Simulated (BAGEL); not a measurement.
# HF/6-31G(d) (density fitting with qzvpp-jkfit, spherical functions) run of GaH2ClO2 (SMILES [OH][Ga]([OH])[Cl])

Aim: the energy change on altering one bond length of GaH2ClO2 at HF/6-31G* (density fitting with qzvpp-jkfit, spherical functions), from 2 runs. 

The calculation is run with BAGEL 1.2.2.

## 1. The system as given

GaH2ClO2 has 6 atoms, charge 0, and is taken as a singlet. As SMILES, `[OH][Ga]([OH])[Cl]`. The coordinates come from a PBE0-D4/def2-TZVP relaxation. This is one conformer, not always the lowest.

Bond lengths: O1–Ga2 1.772 Å, Ga2–O3 1.766 Å, Ga2–Cl4 2.121 Å, O1–H5 0.960 Å, O3–H6 0.961 Å. Angles: O1–Ga2–O3 119.7°, O1–Ga2–Cl4 121.3°, O3–Ga2–Cl4 119.0°, Ga2–O1–H5 113.7°, Ga2–O3–H6 112.5°.

## 2. A single-point energy at HF/6-31G(d) (density fitting with qzvpp-jkfit, spherical functions)

File input.json:

```json
{ "bagel" : [

{
  "title" : "molecule",
  "basis" : "6-31gs.json",
  "df_basis" : "qzvpp-jkfit",
  "angstrom" : "true",
  "geometry" : [
    { "atom" : "O", "xyz" : [   -0.318900,    1.428400,   -0.310500 ] },
    { "atom" : "Ga", "xyz" : [   -0.083500,   -0.317000,   -0.112700 ] },
    { "atom" : "O", "xyz" : [    1.066000,   -0.913800,    1.087500 ] },
    { "atom" : "Cl", "xyz" : [   -1.158500,   -1.714500,   -1.292500 ] },
    { "atom" : "H", "xyz" : [   -0.962300,    1.656200,   -0.985700 ] },
    { "atom" : "H", "xyz" : [    1.499300,   -0.203200,    1.567700 ] }
  ]
},
{ "title" : "hf" },
{ "title" : "print", "file" : "orbitals.molden", "orbitals" : "true" }

]}
```

The basis set 6-31G* is read from a file made from the Basis Set Exchange's data (not shown).

Command:

```sh
$ BAGEL_NUM_THREADS=1 BAGEL input.json > input.out
```

The log of the run:

```text
* using 1 threads per process

  ===============================================================
  ===============================================================

  *** Geometry ***

  { "atom" : "O", "xyz" : [     -0.602634,      2.699285,     -0.586760 ] },
  { "atom" : "Ga", "xyz" : [     -0.157792,     -0.599043,     -0.212972 ] },
  { "atom" : "O", "xyz" : [      2.014448,     -1.726832,      2.055077 ] },
  { "atom" : "Cl", "xyz" : [     -2.189248,     -3.239935,     -2.442471 ] },
  { "atom" : "H", "xyz" : [     -1.818483,      3.129764,     -1.862703 ] },
  { "atom" : "H", "xyz" : [      2.833266,     -0.383992,      2.962524 ] },

  Number of auxiliary basis functions:      584

  Since a DF basis is specified, we compute 2- and 3-index integrals:
    o Being stored without compression. Storage requirement is 0.031 GB

  Number of basis functions:       82
  Number of electrons      :       66

    * METHOD: MOLECULE                             0.32

  *** RHF ***

  === Nuclear Repulsion ===
   363.8838082747

      * DIIS with orbital gradients will be used.

  === RHF iteration (6-31gs.json) ===
      0      -2533.12471976          0.02521624           0.10
      1      -2533.29026803          0.01816451           0.09
      2      -2533.43813122          0.00115351           0.09
      3      -2533.43897270          0.00040674           0.09
      4      -2533.43906601          0.00009722           0.10
      5      -2533.43907168          0.00002712           0.09
      6      -2533.43907245          0.00000950           0.09
      7      -2533.43907259          0.00000257           0.09
      8      -2533.43907260          0.00000136           0.09
      9      -2533.43907260          0.00000040           0.09
     10      -2533.43907260          0.00000011           0.09
     11      -2533.43907260          0.00000006           0.09
     12      -2533.43907260          0.00000002           0.09
     13      -2533.43907260          0.00000001           0.09
    * SCF iteration converged.

    * Permanent dipole moment:
           (    0.085260,    -0.731053,     0.069129) a.u.

    * METHOD: HF                                   1.53

    * METHOD: PRINT                                0.01

  ===============================================================
```

Run time: 2.2 s. Hardware: 1 thread of Intel Xeon 6975P-C (Granite Rapids), shared host; peak memory 0.15 GiB.

## 3. The distorted shape, same level

File hf.json:

```json
{ "bagel": [

{
  "title": "molecule",
  "basis": "6-31gs.json",
  "df_basis": "qzvpp-jkfit",
  "angstrom": "true",
  "geometry": [
    { "atom": "O", "xyz": [   -0.389526,    1.952062,   -0.369845 ] },
    { "atom": "Ga", "xyz": [   -0.083500,   -0.317000,   -0.112700 ] },
    { "atom": "O", "xyz": [    1.066000,   -0.913800,    1.087500 ] },
    { "atom": "Cl", "xyz": [   -1.158500,   -1.714500,   -1.292500 ] },
    { "atom": "H", "xyz": [   -1.032926,    2.179862,   -1.045045 ] },
    { "atom": "H", "xyz": [    1.499300,   -0.203200,    1.567700 ] }
  ]
},
{
  "title": "hf"
},
{
  "title": "print",
  "file": "orbitals.molden",
  "orbitals": "true"
}

]}
```

The basis set 6-31G* is read from a file made from the Basis Set Exchange's data (not shown).

Command:

```sh
$ BAGEL_NUM_THREADS=1 BAGEL hf.json > hf.out
```

The log of the run:

```text
* using 1 threads per process

  ===============================================================
  ===============================================================

  *** Geometry ***

  { "atom" : "O", "xyz" : [     -0.736097,      3.688863,     -0.698906 ] },
  { "atom" : "Ga", "xyz" : [     -0.157792,     -0.599043,     -0.212972 ] },
  { "atom" : "O", "xyz" : [      2.014448,     -1.726832,      2.055077 ] },
  { "atom" : "Cl", "xyz" : [     -2.189248,     -3.239935,     -2.442471 ] },
  { "atom" : "H", "xyz" : [     -1.951947,      4.119342,     -1.974849 ] },
  { "atom" : "H", "xyz" : [      2.833266,     -0.383992,      2.962524 ] },

  Number of auxiliary basis functions:      584

  Since a DF basis is specified, we compute 2- and 3-index integrals:
    o Being stored without compression. Storage requirement is 0.031 GB

  Number of basis functions:       82
  Number of electrons      :       66

    * METHOD: MOLECULE                             0.31

  *** RHF ***

  === Nuclear Repulsion ===
   340.9319283456

      * DIIS with orbital gradients will be used.

  === RHF iteration (6-31gs.json) ===
      0      -2532.97817137          0.02701543           0.10
      1      -2533.10319437          0.02316966           0.09
      2      -2533.36532055          0.00190638           0.09
      3      -2533.36763815          0.00093323           0.09
      4      -2533.36824815          0.00023693           0.10
      5      -2533.36834650          0.00010386           0.10
      6      -2533.36836684          0.00004866           0.09
      7      -2533.36837217          0.00001540           0.09
      8      -2533.36837247          0.00000641           0.09
      9      -2533.36837251          0.00000281           0.09
     10      -2533.36837252          0.00000118           0.09
     11      -2533.36837252          0.00000056           0.09
     12      -2533.36837252          0.00000021           0.09
     13      -2533.36837252          0.00000009           0.09
     14      -2533.36837252          0.00000003           0.09
     15      -2533.36837252          0.00000002           0.09
     16      -2533.36837252          0.00000001           0.10
    * SCF iteration converged.

    * Permanent dipole moment:
           (   -0.038988,     0.047990,    -0.039526) a.u.

    * METHOD: HF                                   1.84

    * METHOD: PRINT                                0.01

  ===============================================================
```

It took 2.5 s on 1 thread of Intel Xeon 6975P-C (Granite Rapids), shared host; peak memory 0.15 GiB.

## 4. Outcome

Level: HF/6-31G* (density fitting with qzvpp-jkfit, spherical functions).

| quantity | value |
| --- | --- |
| first shape: total energy | -2533.43907 Eh |
| first shape: dipole moment | 1.88 D |
| first shape: HOMO energy | -12.76 eV |
| first shape: LUMO energy | 1.83 eV |
| first shape: HOMO–LUMO gap | 14.58 eV |
| distorted shape: total energy | -2533.36837 Eh |
| distorted shape: dipole moment | 0.19 D |
| distorted shape: HOMO energy | -11.71 eV |
| distorted shape: LUMO energy | 0.81 eV |
| distorted shape: HOMO–LUMO gap | 12.52 eV |
| energy change with the O1–Ga2 bond stretched from 1.772 to 2.304 Å | 1.924 eV |

**Reading.** With the O1–Ga2 bond stretched from 1.772 to 2.304 Å the energy rises by 1.92 eV (186 kJ/mol). The first shape isn't relaxed at this level, so the change isn't measured from a minimum.
